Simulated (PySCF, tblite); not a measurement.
**C₇H₁₃OP: geometry, infrared bands and NMR shifts**

What infrared bands and NMR shifts should C₇H₁₃OP (`CO/C=P\C1CCCC1`) show?

Computed with tblite 0.8.0 and PySCF 2.14.0, with density-fitted response routines of our own, on a single molecule in the gas phase. Atoms are numbered from 0 throughout.

### 1 The starting structure

22 atoms, charge 0, multiplicity 1; geometry from: force field or distance geometry start.

Bonds of the start (Å): C0–O1 1.44, O1–C2 1.35, C2–P3 1.70, P3–C4 1.86, C4–C5 1.54, C5–C6 1.52, C6–C7 1.53, C7–C8 1.52, C8–C4 1.52, C0–H9 1.09, C0–H10 1.09, C0–H11 1.09, C2–H12 1.09, C4–H13 1.10, C5–H14 1.11, C5–H15 1.09, C6–H16 1.09, C6–H17 1.10, C7–H18 1.10, C7–H19 1.09, C8–H20 1.11, C8–H21 1.09.

### 2 Geometry optimisation with GFN2-xTB

What the job is given:

```
{"job": {"kind": "relax", "xc": "GFN2-xTB", "basis": "xTB"}, "charge": 0, "multiplicity": 1}
C      3.554100    -0.636700    -0.757100
O      2.273000    -0.384200    -0.151400
C      2.342500     0.265800     1.030600
P      0.945300     0.672000     1.906000
C     -0.404200    -0.039100     0.841600
C     -0.772900     0.846900    -0.358600
C     -2.146000     0.356800    -0.791000
C     -2.753700    -0.314600     0.444300
C     -1.737300    -0.151400     1.564400
H      3.367600    -1.168300    -1.690200
H      4.045900     0.310500    -0.979300
H      4.163200    -1.261200    -0.105100
H      3.337400     0.536700     1.380900
H     -0.118100    -1.037900     0.476300
H     -0.839900     1.913400    -0.065700
H     -0.045800     0.780400    -1.161700
H     -2.765900     1.182900    -1.147000
H     -2.057600    -0.377600    -1.603600
H     -2.924700    -1.380500     0.241300
H     -3.722800     0.118900     0.711700
H     -1.978300     0.771100     2.131800
H     -1.772000    -0.984400     2.268400
```

Launch:

```
OMP_NUM_THREADS=1 python probes_run.py task.json out
```

One launch serves the whole session: the jobs run in the order shown.

Output:

```text
step      E/eV     max force
  0    -766.48453    1.094
  1    -766.53052    0.363
  2    -766.53897    0.247
  3    -766.54811    0.234
  4    -766.55271    0.178
  5    -766.55576    0.151
  6    -766.55737    0.100
  7    -766.55846    0.095
  8    -766.55925    0.069
  9    -766.55974    0.038
 10    -766.55996    0.026
 11    -766.56010    0.028
 12    -766.56025    0.027
 13    -766.56040    0.029
 14    -766.56052    0.027
 15    -766.56060    0.023
 16    -766.56069    0.021
 17    -766.56079    0.028
 18    -766.56091    0.029
 19    -766.56100    0.025
 20    -766.56106    0.019
 21    -766.56112    0.018
 22    -766.56118    0.018
 23    -766.56123    0.014
 24    -766.56127    0.014
 25    -766.56130    0.015
 26    -766.56134    0.014
 27    -766.56138    0.019
 28    -766.56143    0.019
 29    -766.56149    0.018
 30    -766.56159    0.029
 31    -766.56170    0.033
 32    -766.56180    0.024
 33    -766.56186    0.021
 34    -766.56191    0.020
 35    -766.56196    0.020
 36    -766.56201    0.017
 37    -766.56204    0.011
 38    -766.56206    0.008
```

Along the way: (not every step is listed)

| step | energy from step 0 (eV) | largest force (eV/Å) |
| --- | --- | --- |
| 0 | 0.0000 | 1.0937 |
| 1 | -0.0460 | 0.3632 |
| 2 | -0.0544 | 0.2466 |
| 3 | -0.0636 | 0.2336 |
| 4 | -0.0682 | 0.1782 |
| 5 | -0.0712 | 0.1510 |
| 6 | -0.0728 | 0.0996 |
| 7 | -0.0739 | 0.0951 |
| 8 | -0.0747 | 0.0685 |
| 10 | -0.0754 | 0.0262 |
| 12 | -0.0757 | 0.0274 |
| 14 | -0.0760 | 0.0271 |
| 16 | -0.0762 | 0.0209 |
| 18 | -0.0764 | 0.0287 |
| 20 | -0.0765 | 0.0189 |
| 22 | -0.0767 | 0.0179 |
| 24 | -0.0767 | 0.0136 |
| 26 | -0.0768 | 0.0145 |
| 28 | -0.0769 | 0.0194 |
| 30 | -0.0771 | 0.0292 |
| 32 | -0.0773 | 0.0238 |
| 33 | -0.0773 | 0.0211 |
| 34 | -0.0774 | 0.0197 |
| 35 | -0.0774 | 0.0198 |
| 36 | -0.0775 | 0.0170 |
| 37 | -0.0775 | 0.0109 |
| 38 | -0.0775 | 0.0075 |

Distances of close pairs at the start and the end, largest changes first:

| bond | before (Å) | after (Å) | change (Å) |
| --- | --- | --- | --- |
| C0–O1 | 1.439 | 1.406 | -0.033 |
| C2–P3 | 1.698 | 1.679 | -0.019 |
| C8–H20 | 1.110 | 1.092 | -0.017 |
| C5–H14 | 1.108 | 1.093 | -0.015 |
| C5–C6 | 1.521 | 1.533 | +0.013 |
| P3–C4 | 1.860 | 1.871 | +0.011 |
| C7–C8 | 1.521 | 1.532 | +0.010 |
| C6–C7 | 1.532 | 1.542 | +0.010 |

The final coordinates are the input of the step that follows.

### 3 Harmonic vibrations with GFN2-xTB

What the job is given:

```
{"job": {"kind": "ir", "xc": "GFN2-xTB", "basis": "xTB"}, "charge": 0, "multiplicity": 1}
C      3.514332    -0.643747    -0.756963
O      2.266428    -0.370846    -0.168484
C      2.296942     0.300309     1.008441
P      0.941347     0.677318     1.925421
C     -0.400880    -0.046370     0.841684
C     -0.749613     0.845051    -0.352565
C     -2.134126     0.357364    -0.795462
C     -2.760605    -0.326487     0.435867
C     -1.741251    -0.163820     1.567380
H      3.309585    -1.182778    -1.680699
H      4.053114     0.281529    -0.987009
H      4.135016    -1.265231    -0.102842
H      3.275197     0.601354     1.369985
H     -0.076011    -1.029352     0.487175
H     -0.802855     1.885721    -0.023350
H     -0.007878     0.775488    -1.146124
H     -2.746200     1.186164    -1.149033
H     -2.038163    -0.355544    -1.614531
H     -2.927011    -1.385125     0.233669
H     -3.720781     0.115034     0.699869
H     -1.932678     0.757518     2.122223
H     -1.764320    -0.994164     2.272143
```

Output:

```text
mode    cm-1     km/mol
  1     -37.4      0.02
  2      37.5      1.06
  3      64.1      1.63
  4      77.9      0.73
  5     131.4      0.28
  6     153.3      0.78
  7     191.7      1.55
  8     294.8      4.15
  9     301.0      3.53
 10     357.0      2.22
 11     437.9      2.03
 12     506.3      6.79
 13     621.8      0.50
 14     733.3      0.26
 15     771.1      6.85
 16     824.6      2.77
 17     836.6      0.29
 18     919.8     40.96
 19     950.1      4.43
 20     960.6      5.05
 21     989.5      0.24
 22    1006.1      1.16
 23    1015.1      1.43
 24    1058.9     77.44
 25    1116.1      0.75
 26    1116.9      0.52
 27    1123.9      1.60
 28    1136.8      1.49
 29    1145.5     22.74
 30    1181.2      3.56
 31    1200.2      2.26
 32    1211.5    234.78
 33    1219.0      0.65
 34    1232.0     12.09
 35    1252.2      1.05
 36    1302.9      1.48
 37    1309.4      0.93
 38    1316.0      0.23
 39    1319.5      0.66
 40    1349.2    174.99
 41    1408.3      8.33
 42    1466.3      6.74
 43    1474.2      6.10
 44    1479.4      0.25
 45    1489.9      0.11
 46    1493.1      0.29
 47    1511.9      0.10
 48    2927.2     10.18
 49    2929.5     36.60
 50    2945.3     57.24
 51    2958.4      8.39
 52    2965.2     26.05
 53    2979.0      1.65
 54    2996.2     72.17
 55    3000.2     20.36
 56    3002.6     33.67
 57    3004.9     75.44
 58    3010.7     68.64
 59    3015.5     36.87
 60    3027.2     16.53
```

Which atoms move in the most intense modes:

| cm⁻¹ | km/mol | atoms |
| --- | --- | --- |
| 920 | 41.0 | C2 41 %, O1 16 %, P3 13 %, H9 12 % |
| 1059 | 77.4 | O1 37 %, C0 35 %, C2 11 % |
| 1212 | 234.8 | O1 31 %, C2 26 %, H12 21 % |
| 1349 | 175.0 | C2 43 %, H12 42 % |
| 2945 | 57.2 | H10 50 %, H11 46 % |
| 2996 | 72.2 | H18 31 %, H17 25 %, H16 14 %, H21 14 % |
| 3005 | 75.4 | H21 55 %, H16 24 % |
| 3011 | 68.6 | H19 43 %, H16 28 % |

### 4 NMR shieldings: PBE0/pcSseg-1

Same as in step 3 but for these lines:

```diff
@@ -1,2 +1,2 @@
-{"job": {"kind": "ir", "xc": "GFN2-xTB", "basis": "xTB"}, "charge": 0, "multiplicity": 1}
+{"job": {"kind": "nmr", "xc": "PBE0", "basis": "pcSseg-1"}, "charge": 0, "multiplicity": 1}
 C      3.514332    -0.643747    -0.756963
```

With the program's defaults for keys left out, this is: GIAO PBE0/pcSseg-1 NMR shielding, non-relativistic, gas phase.

Output:

```text
coarse grid: 18376 points
cycle   1  E = -690.3688292863  dE =  1.106e+00  |g| = 5.508e-01  |ddm| = 4.197e+00
cycle   2  E = -690.3078213620  dE =  6.101e-02  |g| = 7.882e-01  |ddm| = 1.086e+00
cycle   3  E = -690.4345159816  dE = -1.267e-01  |g| = 1.142e-01  |ddm| = 6.959e-01
cycle   4  E = -690.4367366544  dE = -2.221e-03  |g| = 5.199e-02  |ddm| = 1.483e-01
cycle   5  E = -690.4373047633  dE = -5.681e-04  |g| = 2.198e-02  |ddm| = 7.085e-02
cycle   6  E = -690.4374301990  dE = -1.254e-04  |g| = 6.556e-03  |ddm| = 2.801e-02
cycle   7  E = -690.4374411481  dE = -1.095e-05  |g| = 1.460e-03  |ddm| = 6.940e-03
cycle   8  E = -690.4374416584  dE = -5.102e-07  |g| = 1.946e-04  |ddm| = 1.724e-03
final grid: 171432 points
cycle   9  E = -690.5041677869  dE = -4.809e-05  |g| = 1.300e-02  |ddm| = 3.588e-02
cycle  10  E = -690.5041333628  dE =  3.442e-05  |g| = 1.837e-02  |ddm| = 2.266e-02
cycle  11  E = -690.5042048159  dE = -7.145e-05  |g| = 1.223e-03  |ddm| = 1.362e-02
cycle  12  E = -690.5042051245  dE = -3.087e-07  |g| = 3.517e-04  |ddm| = 1.160e-03
cycle  13  E = -690.5042051488  dE = -2.431e-08  |g| = 1.231e-04  |ddm| = 4.084e-04
cycle  14  E = -690.5042051521  dE = -3.246e-09  |g| = 4.901e-05  |ddm| = 1.566e-04
cycle  15  E = -690.5042051527  dE = -6.050e-10  |g| = 2.001e-05  |ddm| = 7.331e-05
converged SCF energy = -690.5042051527

GIAO shielding tensors (ppm)
atom      isotropic    diamagn.    paramagn.     s11        s22        s33       span
  0 C      125.629     241.114    -115.484     91.280    100.600    185.008     93.727
  1 O      183.988     405.571    -221.583     54.100    192.296    305.568    251.468
  2 C      -17.107     256.334    -273.440   -181.278     42.219     87.739    269.017
  3 P      159.105     968.416    -809.310    -46.853    106.805    417.364    464.217
  4 C      147.060     252.568    -105.508    118.613    158.401    164.167     45.554
  5 C      152.160     247.887     -95.728    118.649    163.465    174.365     55.716
  6 C      160.256     247.952     -87.696    129.250    173.479    178.041     48.791
  7 C      159.938     248.488     -88.550    130.710    171.972    177.134     46.424
  8 C      151.132     248.180     -97.048    122.512    158.579    172.304     49.792
  9 H       27.686      29.030      -1.344     23.497     26.102     33.458      9.960
 10 H       27.891      27.642       0.249     24.405     25.586     33.681      9.275
 11 H       27.940      26.973       0.967     24.427     25.526     33.867      9.439
 12 H       23.695      30.484      -6.789     20.643     22.694     27.747      7.104
 13 H       29.048      35.517      -6.469     24.588     28.641     33.913      9.325
 14 H       30.612      32.734      -2.123     25.241     30.651     35.943     10.703
 15 H       29.553      33.737      -4.184     23.517     29.692     35.449     11.933
 16 H       29.950      30.120      -0.170     24.691     27.692     37.468     12.777
 17 H       30.025      31.269      -1.244     24.650     28.239     37.187     12.537
 18 H       30.037      30.055      -0.017     24.836     27.863     37.413     12.577
 19 H       29.889      28.688       1.200     24.719     27.458     37.489     12.770
 20 H       30.338      31.404      -1.066     24.901     29.694     36.420     11.518
 21 H       29.795      30.569      -0.774     24.757     28.038     36.589     11.832
```

It took 39 s on 1 thread of Arm Neoverse V2, shared host; peak memory 1.1 GiB.

The references, computed at this level on geometries of the same kind, shield at (ppm): 1H TMS 31.72, 13C TMS 186.9, 17O H2O 336.1, 31P H3PO4 318.4. Their shielding less the atom's gives the shift. The references are single molecules in the gas phase, so shifts against H2O, NH3 or PH3 are not on the usual liquid scales. Atoms listed in one row are averaged.

| atoms | environment | σ (ppm) | δ (ppm) | δ scaled to CDCl3 |
| --- | --- | --- | --- | --- |
| C2 | carbon double-bonded to a heavier main-group atom | -17.1 | 204.0 | 197.2 |
| C0 | methyl carbon bonded to O | 125.6 | 61.3 | 57.9 |
| C4 | sp3 CH bonded to P | 147.1 | 39.9 | 37.0 |
| C5, C8 | sp3 CH2 in a ring | 151.6 | 35.3 | 32.5 |
| C6, C7 | sp3 CH2 in a ring | 160.1 | 26.8 | 24.3 |
| H12 | hydrogen on a carbon double-bonded to a heavier main-group atom | 23.69 | 8.02 | 7.67 |
| H9, H10, H11 | hydrogen on a methyl carbon bonded to O | 27.84 | 3.88 | 3.76 |
| H13 | hydrogen on an sp3 CH bonded to P | 29.05 | 2.67 | 2.62 |
| H15, H21 | hydrogen on an sp3 CH2 in a ring | 29.67 | 2.04 | 2.03 |
| H16, H19 | hydrogen on an sp3 CH2 in a ring | 29.92 | 1.80 | 1.80 |
| H17, H18 | hydrogen on an sp3 CH2 in a ring | 30.03 | 1.69 | 1.69 |
| H14, H20 | hydrogen on an sp3 CH2 in a ring | 30.47 | 1.24 | 1.28 |
| O1 | ether oxygen | 184.0 | 152.1 | – |
| P3 | phosphorus bonded to 2 C | 159.1 | 159.3 | – |

The scaled column applies a straight-line fit of computed shieldings to shifts measured in CDCl3 (root-mean-square error 0.16 ppm for H, 1.9 ppm for C).

Charges from the same density, by scheme (e):

| atoms | Mulliken | IAO | Hirshfeld | ESP fit |
| --- | --- | --- | --- | --- |
| C0 | -0.04 | -0.21 | -0.03 | -0.24 |
| O1 | -0.44 | -0.31 | -0.08 | -0.13 |
| C2 | -0.12 | -0.20 | -0.03 | -0.04 |
| P3 | 0.30 | 0.25 | 0.03 | -0.42 |
| C4 | -0.54 | -0.28 | -0.07 | 0.59 |
| C5, C8 | -0.15 | -0.26 | -0.08 | -0.17 |
| C6, C7 | -0.21 | -0.27 | -0.07 | -0.12 |

Mayer bond orders: C0–O1 0.90, O1–C2 1.01, C2–P3 1.72, P3–C4 0.94, C4–C5 0.98, C5–C6 1.04, C6–C7 1.02, C7–C8 1.04, C8–C4 0.99.

Ring of atoms C4, C5, C6, C7, C8: NICS(0) -5.8, NICS(1) -4.1, NICS(1)zz -4.3 ppm.

### 5 Results

| quantity | value |
| --- | --- |
| strongest single infrared mode (GFN2-xTB) | 1212 cm⁻¹, 235 km/mol |
| zero-point energy (GFN2-xTB) | 117.0 kcal/mol |
| 13C shifts against TMS (PBE0/pcSseg-1) | 204.0, 61.3, 39.9, 35.3, 26.8 ppm |
| 1H shifts against TMS (PBE0/pcSseg-1) | 8.02, 3.88, 2.67, 2.04, 1.80, 1.69, 1.24 ppm |
| 17O shifts against H2O (PBE0/pcSseg-1) | 152.1 ppm |
| 31P shifts against H3PO4 (PBE0/pcSseg-1) | 159.3 ppm |

What this shows: Relaxing lowered the energy by 0.078 eV in 38 steps; the bonded pair that moved most is C0–O1, from 1.439 to 1.406 Å. The lowest mode is imaginary (37i cm⁻¹), so the xTB geometry is not a minimum. The strongest single mode, at 1212 cm⁻¹, is spread over several atoms, O1, C2, H12 among them. GFN2-xTB is a fitted tight-binding method: band positions and strengths are rough. Its intensities can rank the bands wrongly. At PBE0/pcSseg-1: The widest tensor belongs to P3: span 464 ppm, with a paramagnetic part of -809 ppm.
